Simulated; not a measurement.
BFH₂O, SMILES OBF, the interaction energy of a dimer with the counterpoise correction

Program: an electronic-structure code through its Python package.

Notebook, run cell by cell (the value of a cell's last expression is shown):

**Cell 1**
```python
import dft
```

**Cell 2**
```python
FIRST = [
    ("O", (-1.0276, -0.3565, -0.0043)),
    ("B", (0.3523, -0.096, 0.1638)),
    ("F", (1.2467, -0.4449, -0.9023)),
    ("H", (-1.3351, 0.5433, -0.4163)),
    ("H", (0.7635, 0.3543, 1.1592)),
]
SECOND = [
    ("O", (3.9022, -2.8591, 2.4895)),
    ("B", (2.5388, -2.7545, 2.1283)),
    ("F", (1.8576, -1.5189, 2.3882)),
    ("H", (4.3496, -2.5481, 1.608)),
    ("H", (1.9665, -3.6613, 1.667)),
]
```

**Cell 3**
```python
def energy(atoms, ghosts=()):
    molecule = dft.Crystal.molecule()
    for symbol, xyz in atoms:
        molecule = molecule.atom(symbol, xyz)
    calc = (
        molecule.calculation()
        .basis(gaussian="cc-pVDZ")  # atom-centred Gaussian functions
        .functional("b3lyp")
    )
    deck = calc.input()
    if ghosts:
        deck = deck.set(dft.key.basis.gaussian.ghost_atoms, [{"symbol": s, "position_ang": list(xyz)} for s, xyz in ghosts])
    return dft.Session.from_dict(deck).plan().execute().report["free_energy_ev"]
```

**Cell 4**
```python
# monomers in their own basis and in the basis of the dimer
both = energy(FIRST + SECOND)
alone = energy(FIRST) + energy(SECOND)
ghosted = energy(FIRST, SECOND) + energy(SECOND, FIRST)
print(f"dimer {both:.6f} eV")
print(f"interaction, uncorrected   {23.060548 * (both - alone):8.3f} kcal/mol")
print(f"interaction, counterpoise  {23.060548 * (both - ghosted):8.3f} kcal/mol")
print(f"basis-set superposition    {23.060548 * (alone - ghosted):8.3f} kcal/mol")
```
Output:
```text
dimer -10950.132999 eV
interaction, uncorrected     -1.851 kcal/mol
interaction, counterpoise    -0.073 kcal/mol
basis-set superposition       1.778 kcal/mol
```

Uncorrected it is -1.851 kcal/mol, with the counterpoise correction -0.073 kcal/mol; the difference, 1.778 kcal/mol, is the superposition error.

Total energies depend on the basis set; only differences at equal settings carry meaning. The dimer is a generated trial pose of unrelaxed monomers, not a minimum, so the figure is no binding energy, and the basis set is small. b3lyp holds the VWN-RPA fit, as in Gaussian; the form of ORCA and Turbomole is b3lyp5. This level lacks the dispersion part of the attraction (electrostatics and induction are there), which can decide the sign where the interaction is weak. The whole script took 8.7 s on 1 thread of Arm Neoverse V1, on a shared host, peak memory 0.25 GiB.
